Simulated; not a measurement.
# Rhenium, simple cubic: r²SCAN0 after r²SCAN

Aim: see what exact exchange does to the levels, and what it costs. Spin polarisation is left out. The cell comes from an earlier r²SCAN relaxation. Exact exchange is dear, so the k-mesh is coarse, and r²SCAN is run on the same mesh for comparison.

Computed with an electronic-structure code (DFT, plane waves (500 eV) with PBE-made PAW files, scalar-relativistic; functionals as named at each step, unless a step says otherwise).

### 1 The starting structure

It takes space group Pm-3m (No. 221, cubic). Conventional cell: a = 2.565 Å, b = 2.565 Å, c = 2.565 Å, α = 90.00°, β = 90.00°, γ = 90.00°. Re (site symmetry m-3m) has 6 Re at 2.56 Å as nearest neighbours.

Coordinates:

```cif
data_structure
_symmetry_space_group_name_H-M 'Pm-3m'
_symmetry_Int_Tables_number 221
_cell_length_a 2.5647
_cell_length_b 2.5647
_cell_length_c 2.5647
_cell_angle_alpha 90.000
_cell_angle_beta 90.000
_cell_angle_gamma 90.000
_cell_volume 16.87
loop_
_atom_site_label
_atom_site_type_symbol
_atom_site_symmetry_multiplicity
_atom_site_Wyckoff_symbol
_atom_site_fract_x
_atom_site_fract_y
_atom_site_fract_z
_atom_site_occupancy
Re1 Re 1 a 0.00000 0.00000 0.00000 1
```

### 2 r²SCAN on the coarse mesh

The run with r²SCAN.

Contents of input.yaml:

```yaml
crystal:
  lattice:
    - [2.5647005512, 0.0, 0.0]
    - [0.0, 2.5647005512, 0.0]
    - [0.0, 0.0, 2.5647005512]
  atoms:
    - { symbol: Re, position: [0.0, 0.0, 0.0] }
hamiltonian:
  xc: r2scan
  pseudopotentials:
    kind: paw
    paw:
      Re: "pseudopotentials/Re.paw"
basis:
  ecutwfc: 500
  fft_grid_basis: typed
kpoints:
  mp_grid: { grid: [6, 6, 6], shift: [0, 0, 0] }
magnetization:
  spin_polarized: false
scf:
  occupations: { method: fermi_dirac, width: 0.1 }
```

Started as:

```
$ dft run input.yaml --threads 4 --pin off --max-ram 8192MiB --backend cpu --events-out ev --progress --plain --runs-dir out
```

What it wrote:

```text
Warning: RAYON_NUM_THREADS=4 ignored (pool sized by the plan → 4); use --threads N
Engine: dft, aarch64-unknown-linux-gnu
Pseudopotentials: kind: paw
Pseudopotential: Re, paw, valence charge 15, recommended cutoff 500 eV (meta_gga), <dir>
Functional definition: r2SCAN
  parameter k0 = 0.174
  parameter k1 = 0.065
  parameter a1 = 4.9479
  exchange = r2scan_x(k0 = k0, k1 = k1, a1 = a1)
  correlation = r2scan_c
Crystal: 1 atoms, lattice volume = 16.870 Å³
Basis set: ecut = 500 eV, 437 PW (Γ), exchange–correlation on 80×80×80 points (64 copies of the dense FFT grid, shifted against one another)
Bands: 12, of which v1, the nominal top of the filled ones, is band 8 counted from 1 (7 counted from 0)
Symmetry: 48 space group operations
Space group: Pm-3m (ITA 221), of the structure as read, at distance tolerance 2.6e-5 Å
k-points: 20 of 216
Non-local potential: Re, projectors of the file, l = 0: 3, l = 1: 2, l = 2: 2, l = 3: 1
PAW form: soft (Blöchl's): semilocal exchange-correlation on the pseudo side does not see the compensation charge
PAW frozen core: Re, regenerated for the run's functional (the file was generated under x = pbe(κ = 0.804, μ = 0.2195149727645171), c = pbe(β = 0.06672455060314922))
PAW one-centre angular grid: Re, 590 points (default); XC on 160 Gauss nodes
Initial density: superposition of atomic densities (neutral atoms: chi_scale 0, normalization atom), corrected by the library's trained network
Initial wavefunctions: pseudopotential atomic-orbital guess
Functional: x = r2scan, c = r2scan; τ floored in thin density (d = 2e-4 eV/Å³)
SCF iter   1: F=—  HF=-10879.402959 eV  |F-HF|=—  |Δ(HF+E_count)|=         —  Δρ=8.93e-3  dr2=8.67e-3  dr2_τ=5.36e-2  ethr=1.77e-3  ⟨swp⟩=5.0  Hψ=1464  notcnv=0
preconditioner: auto → none  [insulator: Δε(μ)=0.311 eV  Ē_g=10.753 eV  σ=0.100 eV  W_gap=0.53  n_scr=6 (ndim 8)  ℏωp=23.9 eV  f_vac=0.000  D(μ)=1.10/eV (n_scr^D=6)  ε∞_Penn≈5.9]
SCF iter   2: F=—  HF=-10879.420500 eV  |F-HF|=—  |Δ(HF+E_count)|=   1.75e-2  Δρ=3.18e-3  dr2=5.14e-4  dr2_τ=3.93e-4  ethr=5.78e-5  ⟨swp⟩=2.2  Hψ=568  notcnv=0  defer=2
SCF iter   3: F=—  HF=-10879.421372 eV  |F-HF|=—  |Δ(HF+E_count)|=   8.72e-4  Δρ=1.31e-3  dr2=9.36e-5  dr2_τ=9.49e-6  ethr=3.43e-6  ⟨swp⟩=2.0  Hψ=301  notcnv=0  defer=2
SCF iter   4: F=—  HF=-10879.421579 eV  |F-HF|=—  |Δ(HF+E_count)|=   2.06e-4  Δρ=9.01e-5  dr2=6.38e-7  dr2_τ=1.35e-7  ethr=6.24e-7  ⟨swp⟩=2.0  Hψ=312  notcnv=0  defer=2
iter 5 did not close the SCF: its close was put off for the readings that it lacked (scf_convergence_deferred on its scf_iter line)
SCF iter   5: F=-10879.421579 eV  HF=-10879.421579 eV  |F-HF|=3.94e-8  |Δ(HF+E_count)|=   8.82e-7  Δρ=2.09e-5  dr2=7.44e-8  dr2_τ=2.28e-8  ethr=4.25e-9  ⟨swp⟩=2.2  Hψ=390  notcnv=0  defer=2
SCF iter   6: F=-10879.421579 eV  HF=-10879.421579 eV  |F-HF|=1.09e-10  |Δ(HF+E_count)|=   7.10e-9  Δρ=1.77e-6  dr2=1.82e-10  dr2_τ=7.63e-11  ethr=4.96e-10  ⟨swp⟩=1.0  Hψ=713  notcnv=0
SCF 1 converged in 6 iterations: F = -10879.421579 eV  dr2 = 1.82e-10
SCF converged after 6 iterations
Free energy (F): -10879.421579 eV
Harris-Foulkes:  -10879.421579 eV  (|F-HF|=1.09e-10)
Internal energy: -10879.386060 eV  (E = F + TS)
E sigma→0 (E₀):  -10879.403820 eV
Entropy (-TS):   -0.035519 eV (-35.519 meV/atom)
Fermi energy:    21.165320 eV
--- Per-component energies (eV) ---
  E_band       = -137.882186
  E_kinetic    = 540.449796
  E_local      = -941.585441  (includes V_loc(G=0)·N_el)
  E_nonlocal   = 52.366213
  E_hartree    = 337.293160
  E_xc         = -385.261198
  E_vxc        = -338.569591  (∫ρ·V_xc dr)
  E_paw        = -8690.035225  (= ΣΔE_a)
  E_vpaw       = -142.961026  (= ΣTr[D̂ρ^β])
  E_aug_tail   = -0.000034  (compensation charges beyond the density's cutoff)
  E_vtau       = 17.831600  (kinetic-family band-sum trace: ∫τ·v_τ [+ j·A + Jᵃ·Aᵃ] dr)
  E_ewald      = -1792.142460
  E_core_change = -0.470871  (= ΣΔE_core)
  E_smearing   = -0.035519  (= −TS)
  E_closure    = 0.000000  (closes the sum)
  Σ components = -10879.421579   (vs F -10879.421579, Δ=0.00e0)
```

Wall time 0.65 s (4 threads of Arm Neoverse V2, shared host); peak memory 0.27 GiB.

### 3 r²SCAN0, coarse mesh

The run with r²SCAN0.

input.yaml, as its differences from that of step 2:

```diff
@@ -8,3 +8,3 @@
 hamiltonian:
-  xc: r2scan
+  xc: r2scan0
   pseudopotentials:
```

Started as:

```
$ dft run input.yaml --threads 4 --pin off --max-ram 8192MiB --backend cpu --events-out ev --progress --plain --runs-dir out
```

What it wrote:

```text
Warning: RAYON_NUM_THREADS=4 ignored (pool sized by the plan → 4); use --threads N
[... 3 set-up lines as earlier in the session ...]
Functional definition: r2SCAN0
  parameter a = 0.25
[... 3 set-up lines as earlier in the session ...]
  exchange = (1 - a)*r2scan_x(k0 = k0, k1 = k1, a1 = a1) + a*exact_x
[... 1 set-up line as earlier in the session ...]
Crystal: 1 atoms, lattice volume = 16.870 Å³
Basis set: ecut = 500 eV, 437 PW (Γ), exchange–correlation on 80×80×80 points (64 copies of the dense FFT grid, shifted against one another)
Bands: 12, of which v1, the nominal top of the filled ones, is band 8 counted from 1 (7 counted from 0)
[... 2 set-up lines as earlier in the session ...]
k-points: 20 of 216
[... 2 set-up lines as earlier in the session ...]
PAW frozen core: Re, regenerated for the run's functional, and the local potential with it (the file was generated under x = pbe(κ = 0.804, μ = 0.2195149727645171), c = pbe(β = 0.06672455060314922))
[... 3 set-up lines as earlier in the session ...]
Functional: x = r2scan, c = r2scan; τ floored in thin density (d = 2e-4 eV/Å³), warm-up for x = 0.75 r2scan + 0.25 exact, c = r2scan; τ floored in thin density (d = 2e-4 eV/Å³)
SCF iter   1: F=—  HF=-10879.394980 eV  |F-HF|=—  |Δ(HF+E_count)|=         —  Δρ=6.71e-3  dr2=2.34e-3  dr2_τ=3.98e-2  ethr=1.77e-3  ⟨swp⟩=8.3  Hψ=1026  notcnv=0
preconditioner: auto → none  [insulator: Δε(μ)=0.311 eV  Ē_g=10.777 eV  σ=0.100 eV  W_gap=0.52  n_scr=6 (ndim 8)  ℏωp=23.9 eV  f_vac=0.000  D(μ)=1.10/eV (n_scr^D=6)]
SCF iter   2: F=—  HF=-10879.415697 eV  |F-HF|=—  |Δ(HF+E_count)|=   2.07e-2  Δρ=3.49e-3  dr2=6.05e-4  dr2_τ=8.55e-5  ethr=1.56e-5  ⟨swp⟩=3.0  Hψ=596  notcnv=0
iter 3 solved again at ethr=4.50e-8 eV; its pass at ethr=4.03e-6 eV (dr2=6.75e-6 eV) is discarded
SCF iter   3: F=—  HF=-10879.416700 eV  |F-HF|=—  |Δ(HF+E_count)|=   1.00e-3  Δρ=2.92e-4  dr2=6.60e-6  dr2_τ=8.76e-6  ethr=4.50e-8  ⟨swp⟩=2.8  Hψ=910  notcnv=0
SCF iter   4: F=—  HF=-10879.416712 eV  |F-HF|=—  |Δ(HF+E_count)|=   1.22e-5  Δρ=8.34e-5  dr2=4.74e-7  dr2_τ=3.83e-8  ethr=4.40e-8  ⟨swp⟩=3.0  Hψ=477  notcnv=0
SCF iter   5: F=—  HF=-10879.416713 eV  |F-HF|=—  |Δ(HF+E_count)|=   1.05e-6  Δρ=7.51e-6  dr2=3.61e-9  dr2_τ=1.61e-9  ethr=3.16e-9  ⟨swp⟩=3.0  Hψ=506  notcnv=0
SCF iter   6: F=-10879.416714 eV  HF=-10879.416714 eV  |F-HF|=2.20e-10  |Δ(HF+E_count)|=   2.39e-8  Δρ=1.59e-6  dr2=3.27e-10  dr2_τ=1.48e-10  ethr=2.40e-11  ⟨swp⟩=3.6  Hψ=548  notcnv=0
SCF 1 converged in 6 iterations: F = -10879.416714 eV  dr2 = 3.27e-10
Initial density: handed on by an earlier stage of this run
Initial wavefunctions: those handed on with the density
Functional: x = 0.75 r2scan + 0.25 exact, c = r2scan; τ floored in thin density (d = 2e-4 eV/Å³)
Frozen-core exchange: fock
iter 1 solved again at ethr=1.11e-4 eV; its pass at ethr=1.00e-1 eV (dr2=1.66e-2 eV) is discarded
SCF iter   1: F=—  HF=-10874.984114 eV  |F-HF|=—  |Δ(HF+E_count)|=         —  Δρ=1.07e-2  dr2=2.05e-2  dr2_τ=6.36e-3  ethr=1.11e-4  ⟨swp⟩=3.2  Hψ=1013  notcnv=0
preconditioner: auto → none  [insulator: Δε(μ)=0.607 eV  Ē_g=12.528 eV  σ=0.100 eV  W_gap=0.52  n_scr=6 (ndim 8)  ℏωp=23.9 eV  f_vac=0.000  D(μ)=0.84/eV (n_scr^D=6)]
SCF iter   2: F=—  HF=-10874.976213 eV  |F-HF|=—  |Δ(HF+E_count)|=   7.90e-3  Δρ=2.56e-3  dr2=1.85e-3  dr2_τ=6.32e-4  ethr=1.11e-4  ⟨swp⟩=3.0  Hψ=524  notcnv=0
SCF iter   3: F=—  HF=-10874.976276 eV  |F-HF|=—  |Δ(HF+E_count)|=   6.28e-5  Δρ=9.15e-4  dr2=1.52e-3  dr2_τ=1.22e-5  ethr=2.15e-6  ⟨swp⟩=3.0  Hψ=509  notcnv=0
SCF iter   4: F=—  HF=-10874.981568 eV  |F-HF|=—  |Δ(HF+E_count)|=   5.29e-3  Δρ=1.78e-3  dr2=7.15e-4  dr2_τ=3.70e-5  ethr=1.99e-7  ⟨swp⟩=4.1  Hψ=637  notcnv=0  defer=1
SCF iter   5: F=—  HF=-10874.981475 eV  |F-HF|=—  |Δ(HF+E_count)|=   9.32e-5  Δρ=3.13e-4  dr2=3.63e-4  dr2_τ=1.46e-6  ethr=1.99e-7  ⟨swp⟩=3.4  Hψ=561  notcnv=0
SCF iter   6: F=—  HF=-10874.982544 eV  |F-HF|=—  |Δ(HF+E_count)|=   1.07e-3  Δρ=1.38e-3  dr2=2.06e-4  dr2_τ=1.72e-5  ethr=2.99e-8  ⟨swp⟩=4.2  Hψ=701  notcnv=0
SCF iter   7: F=—  HF=-10874.982515 eV  |F-HF|=—  |Δ(HF+E_count)|=   2.87e-5  Δρ=2.22e-5  dr2=7.14e-5  dr2_τ=9.24e-9  ethr=2.99e-8  ⟨swp⟩=3.9  Hψ=602  notcnv=0
Mixer restart at iter 7: flushing history
SCF iter   8: F=—  HF=-10874.982682 eV  |F-HF|=—  |Δ(HF+E_count)|=   1.66e-4  Δρ=2.52e-4  dr2=1.93e-5  dr2_τ=6.34e-7  ethr=3.89e-10  ⟨swp⟩=4.9  Hψ=884  notcnv=0
SCF iter   9: F=—  HF=-10874.982702 eV  |F-HF|=—  |Δ(HF+E_count)|=   2.00e-5  Δρ=9.08e-5  dr2=1.51e-5  dr2_τ=4.56e-7  ethr=3.89e-10  ⟨swp⟩=4.0  Hψ=779  notcnv=0
SCF iter  10: F=—  HF=-10874.982722 eV  |F-HF|=—  |Δ(HF+E_count)|=   2.07e-5  Δρ=7.51e-5  dr2=1.72e-5  dr2_τ=2.01e-7  ethr=3.89e-10  ⟨swp⟩=4.0  Hψ=727  notcnv=0
SCF iter  11: F=—  HF=-10874.982738 eV  |F-HF|=—  |Δ(HF+E_count)|=   1.61e-5  Δρ=8.65e-5  dr2=2.11e-5  dr2_τ=7.41e-8  ethr=3.89e-10  ⟨swp⟩=3.0  Hψ=551  notcnv=0
Mixer restart at iter 11: flushing history
SCF iter  12: F=—  HF=-10874.982739 eV  |F-HF|=—  |Δ(HF+E_count)|=   4.02e-8  Δρ=1.40e-4  dr2=2.17e-5  dr2_τ=2.01e-7  ethr=3.89e-10  ⟨swp⟩=2.6  Hψ=415  notcnv=0  defer=1
SCF iter  13: F=—  HF=-10874.982780 eV  |F-HF|=—  |Δ(HF+E_count)|=   4.14e-5  Δρ=1.15e-4  dr2=3.15e-5  dr2_τ=1.62e-7  ethr=3.89e-10  ⟨swp⟩=3.1  Hψ=558  notcnv=0
SCF iter  14: F=—  HF=-10874.982836 eV  |F-HF|=—  |Δ(HF+E_count)|=   5.58e-5  Δρ=1.48e-4  dr2=5.10e-5  dr2_τ=2.21e-7  ethr=3.89e-10  ⟨swp⟩=3.1  Hψ=562  notcnv=0
SCF iter  15: F=—  HF=-10874.983117 eV  |F-HF|=—  |Δ(HF+E_count)|=   2.81e-4  Δρ=6.00e-4  dr2=2.38e-4  dr2_τ=3.49e-6  ethr=3.89e-10  ⟨swp⟩=4.0  Hψ=686  notcnv=0
SCF iter  16: F=—  HF=-10874.985218 eV  |F-HF|=—  |Δ(HF+E_count)|=   2.10e-3  Δρ=1.59e-3  dr2=1.03e-3  dr2_τ=2.56e-5  ethr=3.89e-10  ⟨swp⟩=5.0  Hψ=830  notcnv=0
SCF iter  17: F=—  HF=-10874.988557 eV  |F-HF|=—  |Δ(HF+E_count)|=   3.34e-3  Δρ=1.30e-3  dr2=1.17e-4  dr2_τ=2.15e-5  ethr=3.89e-10  ⟨swp⟩=5.0  Hψ=951  notcnv=0
SCF iter  18: F=-10874.988557 eV  HF=-10874.988557 eV  |F-HF|=6.53e-7  |Δ(HF+E_count)|=   6.73e-7  Δρ=7.87e-5  dr2=4.22e-5  dr2_τ=2.12e-7  ethr=3.89e-10  ⟨swp⟩=4.2  Hψ=793  notcnv=0
SCF 2 stopped early in 18 iterations: F = -10874.988557 eV  dr2 = 4.22e-5
hybrid outer 1: dexx = +4.369e-2 eV, tail = 2.75e-4 eV
Frozen-core exchange: fock
SCF iter   1: F=—  HF=-10874.988761 eV  |F-HF|=—  |Δ(HF+E_count)|=         —  Δρ=2.31e-4  dr2=9.09e-6  dr2_τ=1.30e-6  ethr=3.41e-6  ⟨swp⟩=2.1  Hψ=482  notcnv=0
preconditioner: auto → none  [insulator: Δε(μ)=0.508 eV  Ē_g=12.541 eV  σ=0.100 eV  W_gap=0.83  n_scr=6 (ndim 8)  ℏωp=23.9 eV  f_vac=0.000  D(μ)=0.33/eV (n_scr^D=0)]
iter 2 solved again at ethr=1.52e-9 eV; its pass at ethr=1.87e-8 eV (dr2=2.28e-7 eV) is discarded
SCF iter   2: F=—  HF=-10874.988760 eV  |F-HF|=—  |Δ(HF+E_count)|=   6.60e-7  Δρ=8.03e-5  dr2=6.46e-6  dr2_τ=2.43e-8  ethr=1.52e-9  ⟨swp⟩=2.0  Hψ=870  notcnv=0
SCF iter   3: F=—  HF=-10874.988833 eV  |F-HF|=—  |Δ(HF+E_count)|=   7.29e-5  Δρ=3.23e-5  dr2=4.07e-7  dr2_τ=9.90e-9  ethr=1.52e-9  ⟨swp⟩=3.0  Hψ=474  notcnv=0
SCF iter   4: F=—  HF=-10874.988835 eV  |F-HF|=—  |Δ(HF+E_count)|=   1.66e-6  Δρ=1.47e-5  dr2=1.21e-8  dr2_τ=3.06e-9  ethr=3.34e-10  ⟨swp⟩=3.0  Hψ=498  notcnv=0
SCF iter   5: F=-10874.988835 eV  HF=-10874.988835 eV  |F-HF|=1.27e-10  |Δ(HF+E_count)|=  5.58e-10  Δρ=1.40e-6  dr2=1.15e-9  dr2_τ=7.36e-11  ethr=7.42e-11  ⟨swp⟩=2.2  Hψ=448  notcnv=0
SCF 3 converged in 5 iterations: F = -10874.988835 eV  dr2 = 1.15e-9
hybrid outer 2: dexx = +2.686e-5 eV, tail = 6.63e-8 eV, Δε = 3.86e-2 eV (about 2.37e-3 eV left of the loop's levels)
hybrid SCF converged: 2 outer / 23 inner (+6 warm-up), last move |dexx| = 2.69e-5 eV, tail = 6.63e-8 eV
Stability not checked: this state was not tested for a lower state beside it, because the functional holds exact exchange (a hybrid, or Hartree-Fock), whose exchange loop this test does not read (fock_operator; see scf.lower_state_search)
Free energy (F): -10874.988835 eV
Frozen-core exchange: fock
Harris-Foulkes:  -10874.988835 eV  (|F-HF|=1.27e-10)
Internal energy: -10874.976575 eV  (E = F + TS)
E sigma→0 (E₀):  -10874.982705 eV
Entropy (-TS):   -0.012260 eV (-12.260 meV/atom)
Fermi energy:    21.281177 eV
--- Per-component energies (eV) ---
  E_band       = -170.851528
  E_kinetic    = 538.358651
  E_local      = -933.866288  (includes V_loc(G=0)·N_el)
  E_nonlocal   = 52.211098
  E_hartree    = 332.839915
  E_xc         = -296.753598
  E_vxc        = -258.303005  (∫ρ·V_xc dr)
  E_exx        = -51.270448  (= α·E_x^exact, valence–valence)
  E_paw        = -8721.399303  (= ΣΔE_a)
  E_vpaw       = -145.042014  (= ΣTr[D̂ρ^β])
  E_aug_tail   = -0.000034  (compensation charges beyond the density's cutoff)
  E_vtau       = 12.651253  (kinetic-family band-sum trace: ∫τ·v_τ [+ j·A + Jᵃ·Aᵃ] dr)
  E_ewald      = -1792.142460
  E_core_change = -2.954108  (= ΣΔE_core)
  E_smearing   = -0.012260  (= −TS)
  E_closure    = -0.000000  (closes the sum)
  Σ components = -10874.988835   (vs F -10874.988835, Δ=0.00e0)
--- Band table (eV; the first three rows and the last of 20) ---
  k-point 0: bands = ["-65.6435", "-24.9457", "-24.9457", "-24.9457", "9.5107", "13.4985", "13.4985", "25.5594", "25.5594", "25.5594"]
  k-point 1: bands = ["-65.6137", "-25.3479", "-24.9126", "-24.9126", "10.4856", "13.7535", "14.6793", "24.1803", "24.1803", "25.6614"]
  k-point 2: bands = ["-65.5533", "-26.1119", "-24.8481", "-24.8481", "12.3012", "14.3053", "17.5982", "21.9348", "21.9348", "25.8747"]
  k-point 19: bands = ["-65.2903", "-26.0494", "-26.0494", "-26.0494", "14.4760", "14.4760", "14.4760", "28.2960", "28.2960", "29.7202"]
  guard bands above this table: 2 of the run's 12 bands. The solve was not asked for them (output.publish_guard_bands: true or output.eigenvalues: true publishes all)
```

Run time: 4.2 s. Hardware: 4 threads of Arm Neoverse V2, shared host; peak memory 0.7 GiB.

### 4 The functionals compared

```csv
functional,gap on the mesh,Fermi energy (eV),SCF cycles,exchange loops,CPU time
r²SCAN,none (levels filled in part),21.165,6,-,1.3 s
r²SCAN0,none (levels filled in part),21.281,29,2,12 s
```

### 5 Results

| quantity | value |
| --- | --- |
| r²SCAN: gap | none (levels filled in part) |
| r²SCAN0: gap | none (levels filled in part) |
| r²SCAN0: SCF cycles, exchange loops | 29, 2 |
| r²SCAN0: CPU time over that of r²SCAN | 9.1 |
| r²SCAN0: relative to hcp | +1626 meV/atom |

In words: Both r²SCAN and r²SCAN0 leave levels filled in part. r²SCAN0 cost 9.1 times the CPU time of r²SCAN. r²SCAN0 needed 2 outer loops of the exchange operator. The dense-mesh value adds +21.4 meV/atom, the change that r²SCAN shows between the coarse mesh and its own dense run (not shown). Under r²SCAN0 it lies 1626 meV/atom above hcp (computed apart in the same way); on such meshes a few tens of meV are uncertain for metals. The total energies in the logs cannot be compared from one functional to another.
